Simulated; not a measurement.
# BW2: a trial structure relaxed, part 2 of 2

Aim: relax BW2 from this start, cadmium chloride type (R-3m, No. 166), and see where it ends.

DFT PBE, scalar-relativistic, plane waves, PAW. Earlier steps stand in the parts before.

## Step 4: The relaxation (candidate A)


input.yaml reads:

```yaml
crystal:
  lattice:
    - [1.5170450191, 0.8758663502, 4.9326840905]
    - [-1.5170450191, 0.8758663502, 4.9326840905]
    - [0.0, -1.7517327003, 4.9326840905]
  atoms:
    - { symbol: B, position: [0.0, 0.0, 0.0] }
    - { symbol: W, position: [0.752799216, 0.752799216, 0.752799216] }
    - { symbol: W, position: [0.247200784, 0.247200784, 0.247200784] }
basis:
  ecutwfc: 420
kpoints:
  mp_grid: { grid: [18, 18, 18] }
hamiltonian:
  xc: pbe
scf:
  occupations: { method: gaussian, width: 0.1 }
output:
  forces: true
  stress: true
  eigenvalues: true
relax:
  adjacent_minimum: "off"
  f_tol: 0.01
  max_steps: 80
  cell: { stress_tol: 0.05 }
```

Launch:

```console
dft run input.yaml --threads 1 --pin off --max-ram 2560MiB --backend cpu --events-out ev --progress --plain --runs-dir out
```

The program printed:

```text
Warning: RAYON_NUM_THREADS=1 ignored (pool sized by the plan → 1); use --threads N
basis.fft_grid_basis auto: the FFT boxes are laid along the combinations [[1, 0, -1], [0, 1, -1], [0, 0, 1]] of the cell's own vectors, 3.034, 3.034 and 5.234 Å long. The dense box has 24×24×36 points. Along the cell's own vectors, as sized, it would have 36×36×36, 2.25 times as many. Of the 12 symmetry operations that the crystal satisfies within crystal.symmetry.tolerance (time reversal apart; of a slab, those that keep its plane) the dense box along the cell's own vectors carries 12, and the one as laid loses 8 of those. basis.fft_grid_basis: typed keeps the cell's own vectors: state it where this run's energies or levels are differenced outside the engine with another run's, or held beside a run that keeps those vectors.
[... 9 set-up lines as earlier in the session ...]
Crystal: 3 atoms, lattice volume = 39.325 Å³
Basis set: ecut = 420 eV, 779 PW (Γ), FFT grids on a1−a3, a2−a3, a3, exchange–correlation on 48×48×72 points (8 copies of the dense FFT grid, shifted against one another)
Bands: 20, of which v1, the nominal top of the filled ones, is band 16 counted from 1 (15 counted from 0)
[... 1 set-up line as earlier in the session ...]
Space group: R-3m (ITA 166), of the structure as read, at distance tolerance 3.4e-5 Å
k-points: 580 of 5832
[... 8 set-up lines as earlier in the session ...]
SCF iter   1: F=—  HF=-20925.680321 eV  |F-HF|=—  |Δ(HF+E_count)|=         —  Δρ=7.43e-3  dr2=1.40e-2  ethr=1.77e-3  ⟨swp⟩=5.1  Hψ=54252  notcnv=0
preconditioner: auto → Kerker (q_TF=auto, 2.622 Å⁻¹)  [metal: Δε(μ)=0.002 eV  Ē_g=6.421 eV  σ=0.100 eV  W_gap=0.01  n_scr=16 (ndim 8)  ℏωp=22.9 eV  f_vac=0.000  D(μ)=1.81/eV (n_scr^D=16)]
SCF iter   2: F=—  HF=-20925.678663 eV  |F-HF|=—  |Δ(HF+E_count)|=   1.66e-3  Δρ=4.13e-3  dr2=4.09e-3  ethr=4.52e-5  ⟨swp⟩=1.0  Hψ=16266  notcnv=0
SCF iter   3: F=—  HF=-20925.678167 eV  |F-HF|=—  |Δ(HF+E_count)|=   4.97e-4  Δρ=4.41e-4  dr2=6.43e-5  ethr=1.32e-5  ⟨swp⟩=2.0  Hψ=15708  notcnv=0
SCF iter   4: F=—  HF=-20925.678166 eV  |F-HF|=—  |Δ(HF+E_count)|=   6.77e-7  Δρ=6.21e-5  dr2=1.68e-6  ethr=2.07e-7  ⟨swp⟩=2.2  Hψ=15597  notcnv=0
iter 5 did not close the SCF: its close was put off for the readings that it lacked (scf_convergence_deferred on its scf_iter line)
SCF iter   5: F=-20925.678166 eV  HF=-20925.678166 eV  |F-HF|=1.70e-8  |Δ(HF+E_count)|=   2.45e-7  Δρ=1.09e-5  dr2=4.86e-8  ethr=5.43e-9  ⟨swp⟩=2.0  Hψ=15672  notcnv=0
SCF iter   6: F=-20925.678166 eV  HF=-20925.678166 eV  |F-HF|=2.84e-10  |Δ(HF+E_count)|=   6.94e-9  Δρ=2.38e-6  dr2=1.81e-9  ethr=1.57e-10  ⟨swp⟩=3.3  Hψ=41635  notcnv=0
SCF 1 converged in 6 iterations: F = -20925.678166 eV  dr2 = 1.81e-9
relax step   1: F+E_penalty+E_count = -20925.67816586 eV  Δ(F+E_penalty+E_count) = +0.000e0 eV  max|allowed force component| = 7.717e-2 eV/Å  Δτ_max = 0.0000 Å  P = +0.069 GPa  Ω = 39.325 Å³  (6 SCF iters, dr2 threshold 1.00e-7 eV, accepted)
Crystal: 3 atoms, lattice volume = 39.553 Å³
Basis set: ecut = 420 eV, 773 PW (Γ), FFT grids on a1−a3, a2−a3, a3, exchange–correlation on 48×48×72 points (8 copies of the dense FFT grid, shifted against one another)
[... 2 set-up lines as earlier in the session ...]
iter 1 solved again at ethr=3.45e-6 eV; its pass at ethr=3.10e-3 eV (dr2=1.07e-3 eV) is discarded
SCF iter   1: F=—  HF=-20925.677595 eV  |F-HF|=—  |Δ(HF+E_count)|=         —  Δρ=1.10e-3  dr2=1.10e-3  ethr=3.45e-6  ⟨swp⟩=1.3  Hψ=61502  notcnv=0
preconditioner: auto → Kerker (q_TF=auto, 2.620 Å⁻¹)  [metal: Δε(μ)=0.001 eV  Ē_g=6.378 eV  σ=0.100 eV  W_gap=0.01  n_scr=16 (ndim 8)  ℏωp=22.9 eV  f_vac=0.000  D(μ)=1.81/eV (n_scr^D=16)]
SCF iter   2: F=—  HF=-20925.677447 eV  |F-HF|=—  |Δ(HF+E_count)|=   1.47e-4  Δρ=6.33e-4  dr2=3.93e-4  ethr=3.45e-6  ⟨swp⟩=1.3  Hψ=11841  notcnv=0
SCF iter   3: F=—  HF=-20925.677349 eV  |F-HF|=—  |Δ(HF+E_count)|=   9.83e-5  Δρ=1.07e-4  dr2=1.60e-5  ethr=1.27e-6  ⟨swp⟩=2.0  Hψ=15730  notcnv=0
SCF iter   4: F=—  HF=-20925.677347 eV  |F-HF|=—  |Δ(HF+E_count)|=   2.41e-6  Δρ=3.56e-5  dr2=3.56e-7  ethr=5.17e-8  ⟨swp⟩=2.0  Hψ=15902  notcnv=0
iter 5 did not close the SCF: its close was put off for the readings that it lacked (scf_convergence_deferred on its scf_iter line)
SCF iter   5: F=-20925.677347 eV  HF=-20925.677347 eV  |F-HF|=1.72e-9  |Δ(HF+E_count)|=   5.31e-8  Δρ=4.72e-6  dr2=7.93e-9  ethr=1.15e-9  ⟨swp⟩=2.0  Hψ=15547  notcnv=0
SCF iter   6: F=-20925.677347 eV  HF=-20925.677347 eV  |F-HF|=8.73e-11  |Δ(HF+E_count)|=  7.71e-10  Δρ=7.91e-7  dr2=2.60e-10  ethr=2.56e-11  ⟨swp⟩=1.9  Hψ=33937  notcnv=0
SCF 2 converged in 6 iterations: F = -20925.677347 eV  dr2 = 2.60e-10
relax step   2: F+E_penalty+E_count = -20925.67734665 eV  Δ(F+E_penalty+E_count) = +8.192e-4 eV  max|allowed force component| = 1.022e-1 eV/Å  Δτ_max = 0.0083 Å  P = -1.042 GPa  Ω = 39.553 Å³  energy of the carried Pulay correction = -1.738e-4 eV  (6 SCF iters, dr2 threshold 3.00e-7 eV, rejected (line search))
Crystal: 3 atoms, lattice volume = 39.338 Å³
iter 1 solved again at ethr=5.82e-7 eV; its pass at ethr=3.10e-3 eV (dr2=1.80e-4 eV) is discarded
SCF iter   1: F=—  HF=-20925.678781 eV  |F-HF|=—  |Δ(HF+E_count)|=         —  Δρ=5.47e-4  dr2=1.70e-4  ethr=5.82e-7  ⟨swp⟩=2.6  Hψ=62103  notcnv=0
preconditioner: auto → Kerker (q_TF=auto, 2.622 Å⁻¹)  [metal: Δε(μ)=0.007 eV  Ē_g=6.401 eV  σ=0.100 eV  W_gap=0.04  n_scr=16 (ndim 8)  ℏωp=22.9 eV  f_vac=0.000  D(μ)=1.81/eV (n_scr^D=16)]
SCF iter   2: F=—  HF=-20925.678759 eV  |F-HF|=—  |Δ(HF+E_count)|=   2.21e-5  Δρ=3.31e-4  dr2=6.93e-5  ethr=5.49e-7  ⟨swp⟩=1.0  Hψ=11600  notcnv=0
SCF iter   3: F=—  HF=-20925.678742 eV  |F-HF|=—  |Δ(HF+E_count)|=   1.65e-5  Δρ=4.49e-5  dr2=2.23e-6  ethr=2.23e-7  ⟨swp⟩=2.0  Hψ=15912  notcnv=0
SCF iter   4: F=—  HF=-20925.678741 eV  |F-HF|=—  |Δ(HF+E_count)|=   1.30e-6  Δρ=1.62e-5  dr2=4.78e-8  ethr=7.19e-9  ⟨swp⟩=2.0  Hψ=15945  notcnv=0
SCF iter   5: F=—  HF=-20925.678741 eV  |F-HF|=—  |Δ(HF+E_count)|=   1.67e-9  Δρ=2.41e-6  dr2=1.65e-9  ethr=1.54e-10  ⟨swp⟩=2.2  Hψ=16297  notcnv=0
SCF iter   6: F=—  HF=-20925.678741 eV  |F-HF|=—  |Δ(HF+E_count)|=  1.75e-10  Δρ=4.07e-7  dr2=6.08e-11  ethr=5.33e-12  ⟨swp⟩=2.1  Hψ=15672  notcnv=0
SCF iter   7: F=-20925.678741 eV  HF=-20925.678741 eV  |F-HF|=7.28e-12  |Δ(HF+E_count)|=  1.46e-11  Δρ=8.59e-8  dr2=2.90e-12  ethr=1.00e-12  ⟨swp⟩=6.0  Hψ=50029  notcnv=0
SCF 3 converged in 7 iterations: F = -20925.678741 eV  dr2 = 2.90e-12
relax step   3: F+E_penalty+E_count = -20925.67874103 eV  Δ(F+E_penalty+E_count) = -5.752e-4 eV  max|allowed force component| = 4.961e-3 eV/Å  Δτ_max = 0.0032 Å  P = +0.195 GPa  Ω = 39.338 Å³  energy of the carried Pulay correction = -9.599e-6 eV  (7 SCF iters, accepted)
Crystal: 3 atoms, lattice volume = 39.374 Å³
iter 1 solved again at ethr=4.20e-8 eV; its pass at ethr=3.10e-3 eV (dr2=1.30e-5 eV) is discarded
SCF iter   1: F=—  HF=-20925.678747 eV  |F-HF|=—  |Δ(HF+E_count)|=         —  Δρ=1.69e-4  dr2=1.46e-5  ethr=4.20e-8  ⟨swp⟩=2.5  Hψ=60610  notcnv=0
preconditioner: auto → Kerker (q_TF=auto, 2.622 Å⁻¹)  [metal: Δε(μ)=0.001 eV  Ē_g=6.395 eV  σ=0.100 eV  W_gap=0.01  n_scr=16 (ndim 8)  ℏωp=22.9 eV  f_vac=0.000  D(μ)=1.82/eV (n_scr^D=16)]
SCF iter   2: F=—  HF=-20925.678746 eV  |F-HF|=—  |Δ(HF+E_count)|=   7.86e-7  Δρ=8.99e-5  dr2=4.05e-6  ethr=4.20e-8  ⟨swp⟩=2.0  Hψ=13153  notcnv=0
iter 3 did not close the SCF: its close was put off for the readings that it lacked (scf_convergence_deferred on its scf_iter line)
SCF iter   3: F=-20925.678745 eV  HF=-20925.678745 eV  |F-HF|=6.26e-8  |Δ(HF+E_count)|=   1.17e-6  Δρ=1.28e-5  dr2=9.82e-8  ethr=1.31e-8  ⟨swp⟩=2.0  Hψ=15143  notcnv=0
iter 4 did not close the SCF: its close was put off for the readings that it lacked (scf_convergence_deferred on its scf_iter line)
SCF iter   4: F=-20925.678745 eV  HF=-20925.678745 eV  |F-HF|=1.19e-9  |Δ(HF+E_count)|=   2.72e-8  Δρ=2.84e-6  dr2=2.47e-9  ethr=3.17e-10  ⟨swp⟩=2.0  Hψ=15487  notcnv=0
iter 5 did not close the SCF: its close was put off for the readings that it lacked (scf_convergence_deferred on its scf_iter line)
SCF iter   5: F=-20925.678745 eV  HF=-20925.678745 eV  |F-HF|=4.73e-11  |Δ(HF+E_count)|=  5.38e-10  Δρ=5.20e-7  dr2=1.00e-10  ethr=7.97e-12  ⟨swp⟩=2.0  Hψ=15912  notcnv=0
SCF iter   6: F=-20925.678745 eV  HF=-20925.678745 eV  |F-HF|=3.64e-12  |Δ(HF+E_count)|=  1.82e-11  Δρ=8.66e-8  dr2=3.96e-12  ethr=1.00e-12  ⟨swp⟩=1.0  Hψ=28669  notcnv=0
SCF 4 converged in 6 iterations: F = -20925.678745 eV  dr2 = 3.96e-12
relax step   4: F+E_penalty+E_count = -20925.67874465 eV  Δ(F+E_penalty+E_count) = -3.625e-6 eV  max|allowed force component| = 5.463e-3 eV/Å  Δτ_max = 0.0000 Å  P = -0.065 GPa  Ω = 39.374 Å³  energy of the carried Pulay correction = -3.710e-5 eV  (6 SCF iters, dr2 threshold 1.87e-7 eV, accepted)
Crystal: 3 atoms, lattice volume = 39.366 Å³
iter 1 solved again at ethr=7.20e-9 eV; its pass at ethr=3.10e-3 eV (dr2=2.23e-6 eV) is discarded
SCF iter   1: F=—  HF=-20925.678752 eV  |F-HF|=—  |Δ(HF+E_count)|=         —  Δρ=5.34e-5  dr2=2.19e-6  ethr=7.20e-9  ⟨swp⟩=2.0  Hψ=60063  notcnv=0
preconditioner: auto → Kerker (q_TF=auto, 2.622 Å⁻¹)  [metal: Δε(μ)=0.004 eV  Ē_g=6.397 eV  σ=0.100 eV  W_gap=0.02  n_scr=16 (ndim 8)  ℏωp=22.9 eV  f_vac=0.000  D(μ)=1.81/eV (n_scr^D=16)]
SCF iter   2: F=—  HF=-20925.678754 eV  |F-HF|=—  |Δ(HF+E_count)|=   1.62e-6  Δρ=2.74e-5  dr2=6.13e-7  ethr=7.06e-9  ⟨swp⟩=2.0  Hψ=12871  notcnv=0
SCF iter   3: F=—  HF=-20925.678754 eV  |F-HF|=—  |Δ(HF+E_count)|=   1.58e-7  Δρ=4.40e-6  dr2=2.47e-8  ethr=1.98e-9  ⟨swp⟩=2.0  Hψ=15237  notcnv=0
iter 4 did not close the SCF: its close was put off for the readings that it lacked (scf_convergence_deferred on its scf_iter line)
SCF iter   4: F=-20925.678754 eV  HF=-20925.678754 eV  |F-HF|=5.68e-10  |Δ(HF+E_count)|=   6.06e-9  Δρ=1.44e-6  dr2=8.62e-10  ethr=7.96e-11  ⟨swp⟩=2.0  Hψ=15662  notcnv=0
iter 5 did not close the SCF: its close was put off for the readings that it lacked (scf_convergence_deferred on its scf_iter line)
SCF iter   5: F=-20925.678754 eV  HF=-20925.678754 eV  |F-HF|=1.82e-11  |Δ(HF+E_count)|=  2.51e-10  Δρ=2.16e-7  dr2=2.21e-11  ethr=2.78e-12  ⟨swp⟩=2.0  Hψ=15870  notcnv=0
SCF iter   6: F=-20925.678754 eV  HF=-20925.678754 eV  |F-HF|=1.46e-11  |Δ(HF+E_count)|=  2.55e-11  Δρ=4.54e-8  dr2=1.20e-12  ethr=1.00e-12  ⟨swp⟩=1.8  Hψ=27151  notcnv=0
SCF 5 converged in 6 iterations: F = -20925.678754 eV  dr2 = 1.20e-12
relax step   5: F+E_penalty+E_count = -20925.67875375 eV  Δ(F+E_penalty+E_count) = -9.094e-6 eV  max|allowed force component| = 1.621e-4 eV/Å  Δτ_max = 0.0001 Å  P = -0.002 GPa  Ω = 39.366 Å³  energy of the carried Pulay correction = -3.114e-5 eV  (6 SCF iters, dr2 threshold 1.72e-8 eV, accepted)
[... 1 set-up line as earlier in the session ...]
iter 1 solved again at ethr=9.06e-8 eV; its pass at ethr=3.10e-3 eV (dr2=2.81e-5 eV) is discarded
SCF iter   1: F=—  HF=-20925.678788 eV  |F-HF|=—  |Δ(HF+E_count)|=         —  Δρ=9.56e-6  dr2=4.88e-9  ethr=9.06e-8  ⟨swp⟩=3.1  Hψ=79000  notcnv=0
eigensolver tolerance schedule: the retry pair's looser diagonalisation over-reported the residual by 5756.97 of it (diagonalisation noise at 0.20 of the residual, at the tolerance the schedule requests for it); recorded, not acted on — ethr = c·dr2/N_el stays at c = 1.0e-1
SCF iter   2: F=—  HF=-20925.678789 eV  |F-HF|=—  |Δ(HF+E_count)|=   1.78e-6  Δρ=5.17e-6  dr2=1.31e-9  ethr=1.57e-11  ⟨swp⟩=3.3  Hψ=25286  notcnv=0
SCF iter   3: F=—  HF=-20925.678789 eV  |F-HF|=—  |Δ(HF+E_count)|=   2.35e-9  Δρ=7.06e-7  dr2=4.92e-11  ethr=4.23e-12  ⟨swp⟩=2.2  Hψ=16866  notcnv=0
iter 4 did not close the SCF: its close was put off for the readings that it lacked (scf_convergence_deferred on its scf_iter line)
SCF iter   4: F=-20925.678789 eV  HF=-20925.678789 eV  |F-HF|=7.28e-12  |Δ(HF+E_count)|=  5.82e-11  Δρ=1.40e-7  dr2=7.72e-12  ethr=1.00e-12  ⟨swp⟩=1.0  Hψ=11600  notcnv=0
iter 5 did not close the SCF: its close was put off for the readings that it lacked (scf_convergence_deferred on its scf_iter line)
SCF iter   5: F=-20925.678789 eV  HF=-20925.678789 eV  |F-HF|=0.00e0  |Δ(HF+E_count)|=  3.64e-12  Δρ=2.22e-8  dr2=2.33e-13  ethr=1.00e-12  ⟨swp⟩=1.0  Hψ=11600  notcnv=0
iter 6 did not close the SCF: its close was put off for the readings that it lacked (scf_convergence_deferred on its scf_iter line)
SCF iter   6: F=-20925.678789 eV  HF=-20925.678789 eV  |F-HF|=1.46e-11  |Δ(HF+E_count)|=  1.09e-11  Δρ=6.89e-9  dr2=3.64e-14  ethr=1.00e-12  ⟨swp⟩=1.0  Hψ=11600  notcnv=0
iter 7 did not close the SCF: its close was put off for the readings that it lacked (scf_convergence_deferred on its scf_iter line)
SCF iter   7: F=-20925.678789 eV  HF=-20925.678789 eV  |F-HF|=7.28e-12  |Δ(HF+E_count)|=  1.46e-11  Δρ=1.18e-9  dr2=6.11e-16  ethr=1.00e-12  ⟨swp⟩=1.0  Hψ=11600  notcnv=0
SCF iter   8: F=-20925.678789 eV  HF=-20925.678789 eV  |F-HF|=7.28e-12  |Δ(HF+E_count)|=  7.28e-12  Δρ=5.63e-10  dr2=2.77e-16  ethr=1.00e-12  ⟨swp⟩=2.8  Hψ=31179  notcnv=0
SCF 6 converged in 8 iterations: F = -20925.678789 eV  dr2 = 2.77e-16
relax step   6: F+E_penalty+E_count = -20925.67878948 eV  Δ(F+E_penalty+E_count) = -3.573e-5 eV  max|allowed force component| = 1.579e-4 eV/Å  Δτ_max = 0.0000 Å  P = -0.001 GPa  Ω = 39.366 Å³  stress off target by 6.71e-3 GPa  SCF on the basis re-selected at this cell (its energy is not comparable with the rows above)  (8 SCF iters)
basis re-selected at this cell: Δ(F+E_penalty+E_count) = -3.573e-5 eV, ΔP = +0.001 GPa vs the last step (what re-selecting the basis moved, of the pressure what is left beyond the Pulay correction that the steps carried, after the strain that the cell walked since its last selection, with what the two solves' SCF thresholds leave and, on support functions, any second-order correction that the steps lacked; it is no measure of the basis error at this ecutwfc). This SCF's stress stands 6.71e-3 GPa from its target on what of the cell is left free (relax.cell.stress_tol is 5.00e-2 GPa) and its largest allowed force component is 1.58e-4 eV/Å (relax.f_tol is 1.00e-2 eV/Å): within both
SCF converged after 8 iterations
Free energy (F): -20925.678789 eV
Harris-Foulkes:  -20925.678789 eV  (|F-HF|=7.28e-12)
Internal energy: -20925.669718 eV  (E = F + TS)
E sigma→0 (E₀):  -20925.674254 eV
Entropy (-TS):   -0.009071 eV (-3.024 meV/atom)
Fermi energy:    19.617522 eV
--- Per-component energies (eV) ---
  E_band       = -202.202825
  E_kinetic    = 949.651459
  E_local      = -1376.909141  (includes V_loc(G=0)·N_el)
  E_nonlocal   = 12.731352
  E_hartree    = 490.627251
  E_xc         = -566.412736
  E_vxc        = -516.208950  (∫ρ·V_xc dr)
  E_paw        = -17203.560460  (= ΣΔE_a)
  E_vpaw       = -252.721937  (= ΣTr[D̂ρ^β])
  E_aug_tail   = -0.000110  (compensation charges beyond the density's cutoff)
  E_ewald      = -3231.797333
  E_smearing   = -0.009071  (= −TS)
  E_closure    = 0.000000  (closes the sum)
  Σ components = -20925.678789   (vs F -20925.678789, Δ=0.00e0)
--- Forces (eV/Å), atoms counted from 1 ---
  atom   1  B      0.00000000     0.00000000    -0.00000000
  atom   2  W      0.00000000     0.00000000     0.00015795
  atom   3  W      0.00000000    -0.00000000    -0.00015795
  max |Σ_I F_I| component: 9.25e-18 eV/Å
--- Stress (GPa, compression-positive) ---
        0.002274      -0.000000       0.000000
       -0.000000       0.002274      -0.000000
        0.000000      -0.000000      -0.006706
  P = ⅓ Tr σ = -0.0007 GPa (-0.007 kbar)
--- Band table (eV; the first three rows and the last of 580) ---
  k-point 0: bands = ["-54.2749", "-54.2230", "-18.8631", "-18.3281", "-18.3281", "-18.2356", "-18.2356", "-18.1711", "8.4853", "12.7850", "16.5239", "16.5239", "17.2956", "18.5212", "18.5212", "18.8119", "20.7436", "20.7436", "22.6798", "22.6798"]
  k-point 1: bands = ["-54.2736", "-54.2224", "-18.8559", "-18.3432", "-18.3311", "-18.2521", "-18.2399", "-18.1738", "8.5689", "12.8769", "16.3029", "16.5647", "17.3674", "18.4359", "18.5803", "18.8631", "20.5296", "20.7471", "22.6404", "22.7566"]
  k-point 2: bands = ["-54.2697", "-54.2209", "-18.8346", "-18.3862", "-18.3397", "-18.2996", "-18.2525", "-18.1825", "8.8125", "13.1428", "15.8594", "16.6749", "17.4009", "18.1921", "18.7505", "18.9923", "20.0265", "20.7814", "22.5309", "22.9328"]
  k-point 579: bands = ["-54.2547", "-54.2433", "-18.5530", "-18.4981", "-18.2944", "-18.2944", "-18.2697", "-18.2697", "9.4500", "11.8139", "16.9501", "16.9910", "16.9910", "17.8498", "18.8242", "18.8242", "20.4728", "20.4728", "20.9315", "20.9315"]
--- Relaxed structure (5 steps of the walk, 4 accepted, 1 SCFs on fresh bases) ---
  F+E_penalty+E_count = -20925.67878948 eV   max|allowed force component| = 1.579e-4 eV/Å   (the final SCF, on the basis selected at the relaxed cell)
  cell:  # Å, volume = 39.3659 Å³
    - [1.5196967254787868, 0.8773973135583963, 4.920571795053724]
    - [-1.5196967254787868, 0.8773973135583963, 4.920571795053724]
    - [-3.172063015850601e-34, -1.7547946270669155, 4.920571795062618]
  atoms:
    - { symbol: B, position: [-9.158318207990943e-21, -9.158318207990858e-21, -9.158318207952086e-21] }
    - { symbol: W, position: [0.7525767497676991, 0.7525767497676991, 0.752576749767699] }
    - { symbol: W, position: [0.24742325023230116, 0.24742325023230116, 0.2474232502323011] }
```

It took 3.2 min on 1 thread of Intel Xeon Platinum 8259CL at 2.50GHz (Skylake/Cascade Lake), shared host; peak memory 0.7 GiB.

Relaxation path:

| step | energy from step 1 (eV/cell) | largest force component (eV/Å) | pressure (GPa) | volume (Å³) |
| --- | --- | --- | --- | --- |
| 1 | 0.0000 | 0.0772 | 0.07 | 39.33 |
| 2 | 0.0008 | 0.1022 | -1.04 | 39.55 |
| 3 | -0.0006 | 0.0050 | 0.19 | 39.34 |
| 4 | -0.0006 | 0.0055 | -0.07 | 39.37 |
| 5 | -0.0006 | 0.0002 | 0.00 | 39.37 |
| 6 | -0.0006 | 0.0002 | 0.00 | 39.37 |

Step 1 is the start. Step 6 repeats the geometry before it on a plane-wave basis chosen anew for that cell, so its energy need not be comparable with the rows above. Step 2 was tried and not accepted.

Lengths and angles in the start's conventional setting:

|  | before | after | change |
| --- | --- | --- | --- |
| a (Å) | 3.034 | 3.039 | +0.2 % |
| b (Å) | 3.034 | 3.039 | +0.2 % |
| c (Å) | 14.798 | 14.762 | -0.2 % |
| volume (Å³/atom) | 13.11 | 13.12 | +0.1 % |
| shortest distance (Å) | 2.166 | 2.165 | -0.1 % |
| space group (0.01 Å) | R-3m | R-3m | same |

Forces and stress were held to the start's 12 operations: a distortion of lower symmetry was not tested.

## Step 5: Changing settings: structure, occupations.method tetrahedron, width left out

input.yaml reads:

```yaml
crystal:
  lattice:
    - [1.5196967255, 0.8773973136, 4.9205717951]
    - [-1.5196967255, 0.8773973136, 4.9205717951]
    - [0.0, -1.7547946271, 4.9205717951]
  atoms:
    - { symbol: B, position: [0.0, 0.0, 0.0] }
    - { symbol: W, position: [0.7525767498, 0.7525767498, 0.7525767498] }
    - { symbol: W, position: [0.2474232502, 0.2474232502, 0.2474232502] }
basis:
  ecutwfc: 420
kpoints:
  mp_grid: { grid: [18, 18, 18] }
hamiltonian:
  xc: pbe
scf:
  occupations: { method: tetrahedron }
output:
  forces: true
  eigenvalues: true
  stress: true
```

Launch:

```console
dft run input.yaml --threads 1 --pin off --max-ram 2560MiB --backend cpu --events-out ev --progress --plain --runs-dir out
```

The program printed, shortened:

```text
Warning: output.forces, output.stress, relax.cell or npt_langevin: where a Kohn–Sham band that disperses or a degenerate level is filled in part under the method tetrahedron, the forces or the stress that this run publishes need not agree with its energy (scf.occupations.method in the [...]
Warning: RAYON_NUM_THREADS=1 ignored (pool sized by the plan → 1); use --threads N
[...]
[... 4 set-up lines as earlier in the session ...]
[...]
  atom   1  B     -0.00000000     0.00000000     0.00000000
  atom   2  W      0.00000000    -0.00000000    -0.00866745
  atom   3  W      0.00000000     0.00000000     0.00866745
[...]
--- Stress (GPa, compression-positive) ---
        0.040027       0.000000       0.000000
        0.000000       0.040027      -0.000000
        0.000000      -0.000000      -0.056857
  P = ⅓ Tr σ = 0.0077 GPa (0.077 kbar)
--- Band table (eV; the first three rows and the last of 580) ---
  k-point 0: bands = ["-54.2776", "-54.2257", "-18.8646", "-18.3308", "-18.3308", "-18.2384", "-18.2384", "-18.1727", "8.4844", "12.7842", "16.5223", "16.5223", "17.2961", "18.5200", "18.5200", "18.8118", "20.7420", "20.7420", "22.6782", "22.6782"]
[...]
```

Run time: 27 s. Hardware: 1 thread of Intel Xeon Platinum 8259CL at 2.50GHz (Skylake/Cascade Lake), shared host; peak memory 0.65 GiB.

```csv
run,ending,energy change,pressure (GPa),gap (eV),force (eV/Å),cycles,time
step 4,converged,0,0.0,0.00,0.00,-,3.2 min
variant,converged,+0.1 meV/atom (σ→0),0.0,0.00,0.01,6,27 s
```

Changing the smearing hardly moves the energy: +0.1 meV/atom.

## Step 6: Ranking

What follows sums up all 2 parts.

Formation energies count from the elements, computed with the same settings in runs not shown here.

Rows marked E are candidates relaxed earlier by the same steps.

| candidate | start | space group at the end | atoms | volume (Å³/atom) | energy above the lowest (meV/atom) | gap on the mesh (eV) | formation energy (eV/atom) |
| --- | --- | --- | --- | --- | --- | --- | --- |
| A | cadmium chloride type (R-3m, No. 166) | R-3m | 3 | 13.12 | 0.0 | 0.00 | -0.037 |
| E1 | ZnCl2 type (P4_2/nmc, No. 137) | P4_2/nmc | 6 | 14.59 | 965.0 | 0.00 | +0.928 |
| E2 | Li2Pt type (P6/mmm, No. 191) | P6/mmm | 3 | 14.40 | 1522.5 | 0.00 | +1.486 |

The lowest is A, in R-3m; E1 follows 965 meV/atom higher. The ranking holds among these candidates alone. With -0.04 eV/atom the lowest lies under the elements, which doesn't yet make it stable against other compounds of them. Spin-orbit coupling is left out for W.
